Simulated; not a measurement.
# NaBe2: from a guess to a relaxed structure, part 2 of 2

Where does this trial cell of NaBe2 go when cell and atoms are let free?

DFT PBE, scalar-relativistic, plane waves, PAW.

## (4) Full relaxation

The end of the coarse run is made exact in the group found at a tolerance of 0.06 Å and reduced to its primitive cell.

input.yaml

```yaml
crystal:
  lattice:
    - [2.5613097395, 0.0, 0.0]
    - [-1.2806548697, 2.2181593014, 0.0]
    - [0.0, 0.0, 6.8266329476]
  atoms:
    - { symbol: Na, position: [0.0, 0.0, 0.0] }
    - { symbol: Be, position: [0.3333333333, 0.6666666667, 0.3774825699] }
    - { symbol: Be, position: [0.6666666667, 0.3333333333, 0.6225174301] }
basis:
  ecutwfc: 420
kpoints:
  mp_grid: { grid: [24, 24, 8] }
hamiltonian:
  xc: pbe
scf:
  occupations: { method: gaussian, width: 0.1 }
output:
  forces: true
  stress: true
  eigenvalues: true
relax:
  adjacent_minimum: "off"
  f_tol: 0.01
  max_steps: 80
  cell: { stress_tol: 0.05 }
```

Started as:

```sh
$ dft run input.yaml --threads 1 --pin off --max-ram 2560MiB --backend cpu --events-out ev --progress --plain --runs-dir out
```

What it wrote:

```text
Warning: RAYON_NUM_THREADS=1 ignored (pool sized by the plan → 1); use --threads N
Engine: dft, aarch64-unknown-linux-gnu
Pseudopotentials: kind: paw
Pseudopotential: Na, paw, valence charge 9, recommended cutoff 420 eV (normal), Na.paw
Pseudopotential: Be, paw, valence charge 2, recommended cutoff 420 eV (normal), Be.paw
Functional definition: PBE
  parameter kappa = 0.804
  parameter beta = 0.06672455060314922
  exchange = pbe_x(kappa = kappa, mu = beta*pi^2/3)
  correlation = pbe_c(beta = beta)
Crystal: 3 atoms, lattice volume = 38.785 Å³
Basis set: ecut = 420 eV, 761 PW (Γ), exchange–correlation on 36×36×96 points (8 copies of the dense FFT grid, shifted against one another)
Bands: 11, of which v1, the nominal top of the filled ones, is band 7 counted from 1 (6 counted from 0)
Symmetry: 12 space group operations
Space group: P-3m1 (ITA 164), of the structure as read, at distance tolerance 3.4e-5 Å
k-points: 449 of 4608
Non-local potential: Na, projectors of the file, l = 0: 3, l = 1: 2, l = 2: 1
Non-local potential: Be, projectors of the file, l = 0: 2, l = 1: 2, l = 2: 1
PAW form: soft (Blöchl's): semilocal exchange-correlation on the pseudo side does not see the compensation charge
PAW one-centre angular grid: Na, 110 points (default); XC on 64 Gauss nodes
PAW one-centre angular grid: Be, 110 points (default); XC on 64 Gauss nodes
Initial density: superposition of atomic densities (neutral atoms: chi_scale 0, normalization atom), corrected by the library's trained network
Initial wavefunctions: pseudopotential atomic-orbital guess
Functional: x = pbe(κ = 0.804, μ = 0.2195149727645171), c = pbe(β = 0.06672455060314922)
SCF iter   1: F=—  HF=-1669.946648 eV  |F-HF|=—  |Δ(HF+E_count)|=         —  Δρ=4.69e-3  dr2=6.30e-2  ethr=1.77e-3  ⟨swp⟩=5.5  Hψ=31393  notcnv=0
preconditioner: auto → none  [metal: Δε(μ)=0.029 eV  Ē_g=8.205 eV  σ=0.100 eV  W_gap=0.16  n_scr=4 (ndim 8)  ℏωp=13.3 eV  f_vac=0.000  D(μ)=0.71/eV (n_scr^D=2)  sad-step TF]
SCF iter   2: F=—  HF=-1669.939932 eV  |F-HF|=—  |Δ(HF+E_count)|=   6.72e-3  Δρ=2.96e-3  dr2=2.67e-2  ethr=4.85e-4  ⟨swp⟩=1.0  Hψ=8531  notcnv=0
SCF iter   3: F=—  HF=-1669.934716 eV  |F-HF|=—  |Δ(HF+E_count)|=   5.22e-3  Δρ=5.55e-4  dr2=1.06e-4  ethr=2.05e-4  ⟨swp⟩=1.6  Hψ=5604  notcnv=0
SCF iter   4: F=—  HF=-1669.934665 eV  |F-HF|=—  |Δ(HF+E_count)|=   5.13e-5  Δρ=1.14e-4  dr2=4.28e-6  ethr=8.17e-7  ⟨swp⟩=2.0  Hψ=7254  notcnv=0
SCF iter   5: F=—  HF=-1669.934668 eV  |F-HF|=—  |Δ(HF+E_count)|=   2.45e-6  Δρ=1.78e-5  dr2=2.15e-7  ethr=3.30e-8  ⟨swp⟩=2.8  Hψ=7785  notcnv=0  defer=29
SCF iter   6: F=-1669.934668 eV  HF=-1669.934668 eV  |F-HF|=1.23e-8  |Δ(HF+E_count)|=   4.15e-8  Δρ=4.40e-6  dr2=1.62e-8  ethr=7.69e-10  ⟨swp⟩=5.6  Hψ=21102  notcnv=0
SCF 1 converged in 6 iterations: F = -1669.934668 eV  dr2 = 1.62e-8
relax step   1: F+E_penalty+E_count = -1669.93466759 eV  Δ(F+E_penalty+E_count) = +0.000e0 eV  max|allowed force component| = 1.011e-1 eV/Å  Δτ_max = 0.0000 Å  P = +0.026 GPa  Ω = 38.785 Å³  (6 SCF iters, dr2 threshold 1.00e-7 eV, accepted)
Crystal: 3 atoms, lattice volume = 39.028 Å³
Basis set: ecut = 420 eV, 797 PW (Γ), exchange–correlation on 36×36×96 points (8 copies of the dense FFT grid, shifted against one another)
Initial density: handed on by an earlier stage of this run
Initial wavefunctions: those handed on with the density
iter 1 solved again at ethr=1.10e-5 eV; its pass at ethr=3.10e-3 eV (dr2=1.43e-3 eV) is discarded
SCF iter   1: F=—  HF=-1669.938074 eV  |F-HF|=—  |Δ(HF+E_count)|=         —  Δρ=9.58e-4  dr2=1.42e-3  ethr=1.10e-5  ⟨swp⟩=1.2  Hψ=37571  notcnv=0
preconditioner: auto → none  [metal: Δε(μ)=0.007 eV  Ē_g=8.231 eV  σ=0.100 eV  W_gap=0.04  n_scr=4 (ndim 8)  ℏωp=13.3 eV  f_vac=0.000  D(μ)=0.58/eV (n_scr^D=2)]
SCF iter   2: F=—  HF=-1669.938240 eV  |F-HF|=—  |Δ(HF+E_count)|=   1.66e-4  Δρ=7.98e-4  dr2=2.16e-3  ethr=1.09e-5  ⟨swp⟩=1.8  Hψ=5518  notcnv=0
SCF iter   3: F=—  HF=-1669.937819 eV  |F-HF|=—  |Δ(HF+E_count)|=   4.21e-4  Δρ=3.21e-4  dr2=5.44e-5  ethr=1.09e-5  ⟨swp⟩=1.3  Hψ=5102  notcnv=0
SCF iter   4: F=—  HF=-1669.937850 eV  |F-HF|=—  |Δ(HF+E_count)|=   3.11e-5  Δρ=3.57e-5  dr2=9.81e-7  ethr=4.19e-7  ⟨swp⟩=1.3  Hψ=5094  notcnv=0
SCF iter   5: F=-1669.937850 eV  HF=-1669.937850 eV  |F-HF|=5.15e-9  |Δ(HF+E_count)|=   1.61e-7  Δρ=6.95e-6  dr2=8.62e-9  ethr=2.31e-9  ⟨swp⟩=5.0  Hψ=22088  notcnv=0
SCF 2 converged in 5 iterations: F = -1669.937850 eV  dr2 = 8.62e-9
relax step   2: F+E_penalty+E_count = -1669.93784965 eV  Δ(F+E_penalty+E_count) = -3.182e-3 eV  max|allowed force component| = 5.636e-2 eV/Å  Δτ_max = 0.0007 Å  P = -0.417 GPa  Ω = 39.028 Å³  energy of the carried Pulay correction = -2.891e-5 eV  (5 SCF iters, dr2 threshold 3.00e-7 eV, accepted)
Crystal: 3 atoms, lattice volume = 38.751 Å³
Basis set: ecut = 420 eV, 785 PW (Γ), exchange–correlation on 36×36×96 points (8 copies of the dense FFT grid, shifted against one another)
iter 1 solved again at ethr=3.06e-6 eV; its pass at ethr=3.10e-3 eV (dr2=3.98e-4 eV) is discarded
SCF iter   1: F=—  HF=-1669.939060 eV  |F-HF|=—  |Δ(HF+E_count)|=         —  Δρ=6.56e-4  dr2=4.23e-4  ethr=3.06e-6  ⟨swp⟩=2.2  Hψ=35097  notcnv=0
preconditioner: auto → none  [metal: Δε(μ)=0.007 eV  Ē_g=8.273 eV  σ=0.100 eV  W_gap=0.04  n_scr=4 (ndim 8)  ℏωp=13.3 eV  f_vac=0.000  D(μ)=0.56/eV (n_scr^D=2)]
SCF iter   2: F=—  HF=-1669.938973 eV  |F-HF|=—  |Δ(HF+E_count)|=   8.65e-5  Δρ=2.63e-4  dr2=2.22e-4  ethr=3.06e-6  ⟨swp⟩=1.8  Hψ=5663  notcnv=0
SCF iter   3: F=—  HF=-1669.938978 eV  |F-HF|=—  |Δ(HF+E_count)|=   4.74e-6  Δρ=1.98e-4  dr2=8.01e-5  ethr=1.70e-6  ⟨swp⟩=1.5  Hψ=5227  notcnv=0
SCF iter   4: F=—  HF=-1669.938966 eV  |F-HF|=—  |Δ(HF+E_count)|=   1.23e-5  Δρ=8.73e-5  dr2=1.35e-5  ethr=6.16e-7  ⟨swp⟩=1.0  Hψ=4962  notcnv=0
SCF iter   5: F=—  HF=-1669.938963 eV  |F-HF|=—  |Δ(HF+E_count)|=   2.18e-6  Δρ=2.69e-5  dr2=9.71e-7  ethr=1.04e-7  ⟨swp⟩=1.1  Hψ=4976  notcnv=0
SCF iter   6: F=-1669.938963 eV  HF=-1669.938963 eV  |F-HF|=1.48e-8  |Δ(HF+E_count)|=   1.44e-7  Δρ=3.57e-6  dr2=1.87e-8  ethr=2.31e-9  ⟨swp⟩=4.7  Hψ=19039  notcnv=0
SCF 3 converged in 6 iterations: F = -1669.938963 eV  dr2 = 1.87e-8
relax step   3: F+E_penalty+E_count = -1669.93896322 eV  Δ(F+E_penalty+E_count) = -1.114e-3 eV  max|allowed force component| = 6.036e-3 eV/Å  Δτ_max = 0.0083 Å  P = -0.218 GPa  Ω = 38.751 Å³  energy of the carried Pulay correction = +4.083e-6 eV  (6 SCF iters, dr2 threshold 3.00e-7 eV, accepted)
Crystal: 3 atoms, lattice volume = 38.546 Å³
iter 1 solved again at ethr=4.56e-7 eV; its pass at ethr=3.10e-3 eV (dr2=5.93e-5 eV) is discarded
SCF iter   1: F=—  HF=-1669.939129 eV  |F-HF|=—  |Δ(HF+E_count)|=         —  Δρ=2.31e-4  dr2=5.99e-5  ethr=4.56e-7  ⟨swp⟩=2.3  Hψ=36111  notcnv=0
preconditioner: auto → none  [metal: Δε(μ)=0.023 eV  Ē_g=8.303 eV  σ=0.100 eV  W_gap=0.13  n_scr=4 (ndim 8)  ℏωp=13.4 eV  f_vac=0.000  D(μ)=0.56/eV (n_scr^D=2)]
SCF iter   2: F=—  HF=-1669.939147 eV  |F-HF|=—  |Δ(HF+E_count)|=   1.83e-5  Δρ=1.27e-4  dr2=3.36e-5  ethr=4.56e-7  ⟨swp⟩=1.7  Hψ=5435  notcnv=0
SCF iter   3: F=—  HF=-1669.939143 eV  |F-HF|=—  |Δ(HF+E_count)|=   4.19e-6  Δρ=6.52e-5  dr2=1.25e-5  ethr=2.59e-7  ⟨swp⟩=1.6  Hψ=5318  notcnv=0
SCF iter   4: F=—  HF=-1669.939141 eV  |F-HF|=—  |Δ(HF+E_count)|=   2.13e-6  Δρ=2.96e-5  dr2=1.98e-6  ethr=9.65e-8  ⟨swp⟩=1.0  Hψ=4939  notcnv=0
SCF iter   5: F=-1669.939140 eV  HF=-1669.939140 eV  |F-HF|=1.00e-7  |Δ(HF+E_count)|=   3.77e-7  Δρ=7.67e-6  dr2=1.15e-7  ethr=1.26e-9  ⟨swp⟩=3.0  Hψ=15672  notcnv=0
SCF 4 converged in 5 iterations: F = -1669.939140 eV  dr2 = 1.15e-7
relax step   4: F+E_penalty+E_count = -1669.93914029 eV  Δ(F+E_penalty+E_count) = -1.771e-4 eV  max|allowed force component| = 1.954e-3 eV/Å  Δτ_max = 0.0020 Å  P = +0.017 GPa  Ω = 38.546 Å³  energy of the carried Pulay correction = +2.850e-5 eV  (5 SCF iters, dr2 threshold 1.63e-7 eV, accepted)
Initial wavefunctions: pseudopotential atomic-orbital guess (no wavefunctions were taken with the density)
iter 1 solved again at ethr=3.79e-8 eV; its pass at ethr=3.10e-3 eV (dr2=4.93e-6 eV) is discarded
SCF iter   1: F=—  HF=-1669.938999 eV  |F-HF|=—  |Δ(HF+E_count)|=         —  Δρ=2.25e-4  dr2=7.53e-7  ethr=3.79e-8  ⟨swp⟩=3.6  Hψ=46224  notcnv=0
preconditioner: auto → none  [metal: Δε(μ)=0.022 eV  Ē_g=8.303 eV  σ=0.100 eV  W_gap=0.12  n_scr=4 (ndim 8)  ℏωp=13.4 eV  f_vac=0.000  D(μ)=0.56/eV (n_scr^D=2)]
SCF iter   2: F=—  HF=-1669.939096 eV  |F-HF|=—  |Δ(HF+E_count)|=   9.75e-5  Δρ=1.14e-4  dr2=9.77e-7  ethr=5.79e-9  ⟨swp⟩=2.0  Hψ=6726  notcnv=0
SCF iter   3: F=—  HF=-1669.939107 eV  |F-HF|=—  |Δ(HF+E_count)|=   1.03e-5  Δρ=8.03e-5  dr2=1.51e-7  ethr=5.79e-9  ⟨swp⟩=1.4  Hψ=5187  notcnv=0
SCF iter   4: F=—  HF=-1669.939116 eV  |F-HF|=—  |Δ(HF+E_count)|=   9.90e-6  Δρ=2.28e-5  dr2=1.06e-8  ethr=1.16e-9  ⟨swp⟩=2.0  Hψ=5762  notcnv=0
SCF iter   5: F=—  HF=-1669.939117 eV  |F-HF|=—  |Δ(HF+E_count)|=   8.55e-7  Δρ=3.26e-6  dr2=2.75e-10  ethr=8.16e-11  ⟨swp⟩=2.1  Hψ=6650  notcnv=0
SCF iter   6: F=-1669.939117 eV  HF=-1669.939117 eV  |F-HF|=7.75e-11  |Δ(HF+E_count)|=   1.77e-8  Δρ=2.25e-7  dr2=1.93e-12  ethr=1.00e-12  ⟨swp⟩=4.0  Hψ=21998  notcnv=0
SCF 5 converged in 6 iterations: F = -1669.939117 eV  dr2 = 1.93e-12
relax step   5: F+E_penalty+E_count = -1669.93911731 eV  Δ(F+E_penalty+E_count) = +2.298e-5 eV  max|allowed force component| = 2.190e-3 eV/Å  Δτ_max = 0.0000 Å  P = +0.019 GPa  Ω = 38.546 Å³  stress off target by 2.35e-2 GPa  SCF on the basis re-selected at this cell (its energy is not comparable with the rows above)  (6 SCF iters)
basis re-selected at this cell: Δ(F+E_penalty+E_count) = +2.298e-5 eV, ΔP = +0.002 GPa vs the last step (what re-selecting the basis moved, of the pressure what is left beyond the Pulay correction that the steps carried, after the strain that the cell walked since its last selection, with what the two solves' SCF thresholds leave and, on support functions, any second-order correction that the steps lacked; it is no measure of the basis error at this ecutwfc). This SCF's stress stands 2.35e-2 GPa from its target on what of the cell is left free (relax.cell.stress_tol is 5.00e-2 GPa) and its largest allowed force component is 2.19e-3 eV/Å (relax.f_tol is 1.00e-2 eV/Å): within both
SCF converged after 6 iterations
Free energy (F): -1669.939117 eV
Harris-Foulkes:  -1669.939117 eV  (|F-HF|=7.75e-11)
Internal energy: -1669.936305 eV  (E = F + TS)
E sigma→0 (E₀):  -1669.937711 eV
Entropy (-TS):   -0.002812 eV (-0.937 meV/atom)
Fermi energy:    6.310729 eV
--- Per-component energies (eV) ---
  E_band       = -202.401172
  E_kinetic    = 157.776419
  E_local      = -1597.818959  (includes V_loc(G=0)·N_el)
  E_nonlocal   = 124.307477
  E_hartree    = 622.210088
  E_xc         = -76.531880
  E_vxc        = -89.154742  (∫ρ·V_xc dr)
  E_paw        = -381.815958  (= ΣΔE_a)
  E_vpaw       = -41.931534  (= ΣTr[D̂ρ^β])
  E_aug_tail   = -0.000028  (compensation charges beyond the density's cutoff)
  E_ewald      = -518.063464
  E_smearing   = -0.002812  (= −TS)
  E_closure    = 0.000000  (closes the sum)
  Σ components = -1669.939117   (vs F -1669.939117, Δ=0.00e0)
--- Forces (eV/Å), atoms counted from 1 ---
  atom   1  Na     0.00000000     0.00000000     0.00000000
  atom   2  Be    -0.00000000    -0.00000000    -0.00219035
  atom   3  Be     0.00000000     0.00000000     0.00219035
  max |Σ_I F_I| component: 1.85e-17 eV/Å
--- Stress (GPa, compression-positive) ---
        0.023506      -0.000000       0.000000
       -0.000000       0.023506      -0.000000
        0.000000      -0.000000       0.010247
  P = ⅓ Tr σ = 0.0191 GPa (0.191 kbar)
--- Band table (eV; the first three rows and the last of 449) ---
  k-point 0: bands = ["-48.0329", "-19.8008", "-19.6000", "-19.6000", "-2.6337", "0.9146", "1.6896", "8.6178", "11.1691", "18.5532", "18.5532"]
  k-point 1: bands = ["-48.0329", "-19.8008", "-19.6000", "-19.6000", "-2.6176", "0.6343", "2.0571", "8.1269", "11.7531", "18.5555", "18.5555"]
  k-point 2: bands = ["-48.0329", "-19.8008", "-19.6000", "-19.6000", "-2.5766", "0.2501", "2.6941", "7.2318", "12.9399", "18.5614", "18.5614"]
  k-point 448: bands = ["-47.8714", "-20.1517", "-20.1517", "-19.6188", "5.1109", "5.4982", "5.4982", "8.8955", "9.2086", "9.2086", "12.3535"]
--- Relaxed structure (4 steps of the walk, 4 accepted, 1 SCFs on fresh bases) ---
  F+E_penalty+E_count = -1669.93911731 eV   max|allowed force component| = 2.190e-3 eV/Å   (the final SCF, on the basis selected at the relaxed cell)
  cell:  # Å, volume = 38.5463 Å³
    - [2.541588340339577, -2.86452570933147e-11, 1.2047008515811644e-32]
    - [-1.270794170144981, 2.2010800687107257, -1.527859857683311e-32]
    - [3.2108769971993797e-32, -2.848358626547837e-32, 6.890363359975793]
  atoms:
    - { symbol: Na, position: [-3.939679262301251e-34, -1.9294575999568907e-35, -1.3177747429038154e-82] }
    - { symbol: Be, position: [0.33333333333333326, 0.6666666666666664, 0.37586976493020935] }
    - { symbol: Be, position: [0.6666666666666665, 0.3333333333333332, 0.6241302350697906] }
```

Run time: 93 s. Hardware: 1 thread of Arm Neoverse N1, shared host; peak memory 0.47 GiB.

Relaxation path:

```csv
step,energy from step 1 (eV/cell),largest force component (eV/Å),pressure (GPa),volume (Å³)
1,0.0000,0.1011,0.03,38.78
2,-0.0032,0.0564,-0.42,39.03
3,-0.0043,0.0060,-0.22,38.75
4,-0.0045,0.0020,0.02,38.55
5,-0.0044,0.0022,0.02,38.55
```

Step 1 is the start. Step 5 repeats the geometry before it on a plane-wave basis chosen anew for that cell, so its energy need not be comparable with the rows above.

|  | before | after | change |
| --- | --- | --- | --- |
| a (Å) | 2.561 | 2.542 | -0.8 % |
| b (Å) | 2.561 | 2.542 | -0.8 % |
| c (Å) | 6.827 | 6.890 | +0.9 % |
| volume (Å³/atom) | 12.93 | 12.85 | -0.6 % |
| shortest distance (Å) | 2.233 | 2.254 | +0.9 % |
| space group (0.01 Å) | P-3m1 | P-3m1 | same |

Forces and stress were held to the start's 12 operations: a distortion of lower symmetry was not tested.

## (5) A further run, with the input changed

input.yaml, as its differences from that of step 4:

```diff
@@ -6,3 +6,3 @@
   atoms:
-    - { symbol: Na, position: [0.0, 0.0, 0.0] }
+    - { symbol: Na, position: [0.0, 0.0, 0.0], spin: 2.0 }
     - { symbol: Be, position: [0.3333333333, 0.6666666667, 0.3774825699] }
@@ -17,6 +17,7 @@
   occupations: { method: gaussian, width: 0.1 }
+  max_iter: 80
 output:
   forces: true
+  eigenvalues: true
   stress: true
-  eigenvalues: true
 relax:
```

Started as:

```sh
$ dft run input.yaml --threads 1 --pin off --max-ram 2560MiB --backend cpu --events-out ev --progress --plain --runs-dir out
```

What it wrote:

```text
Error: inconsistent input (magnetization.spin_polarized): false but per-atom `spin:`, `per_species`, `initial_magnetization`, `magnetic_field`, or `spin_locking` is set
```

Run time: 0.04 s. Hardware: 1 thread of Arm Neoverse N1, shared host; peak memory 0.031 GiB.

## (6) Diagnosis

The program refused the input before any cycle. Its message: «inconsistent input (magnetization.spin_polarized): false but per-atom `spin:`, `per_species`, `initial_magnetization`, `magnetic_field`, or `spin_locking` is set»

The atoms carry spins in the input while the run has one spin channel.

What to do: switch spin polarisation on, or remove the moments.

## (7) Results

This closing draws on all 2 parts. Changes of volume or cell count from the first structure of part 1.

| quantity | value |
| --- | --- |
| symmetry at the end (tolerance 0.05 Å) | space group P-3m1 (No. 164) |
| conventional cell | a = 2.542 Å, b = 2.542 Å, c = 6.890 Å, α = 90.00°, β = 90.00°, γ = 120.00° |
| volume | 12.85 Å³/atom |
| energy over the elements | +0.67 eV/atom |
| gap on the mesh | none (metal) |

**Reading.** The space group P-3m1 (No. 164) is kept, and the volume per atom grows by 23.4 % from the first guess. The formation energy is positive, so the separate elements lie lower. No finished test with a distortion of lower symmetry is shown, so the end may be a saddle point.
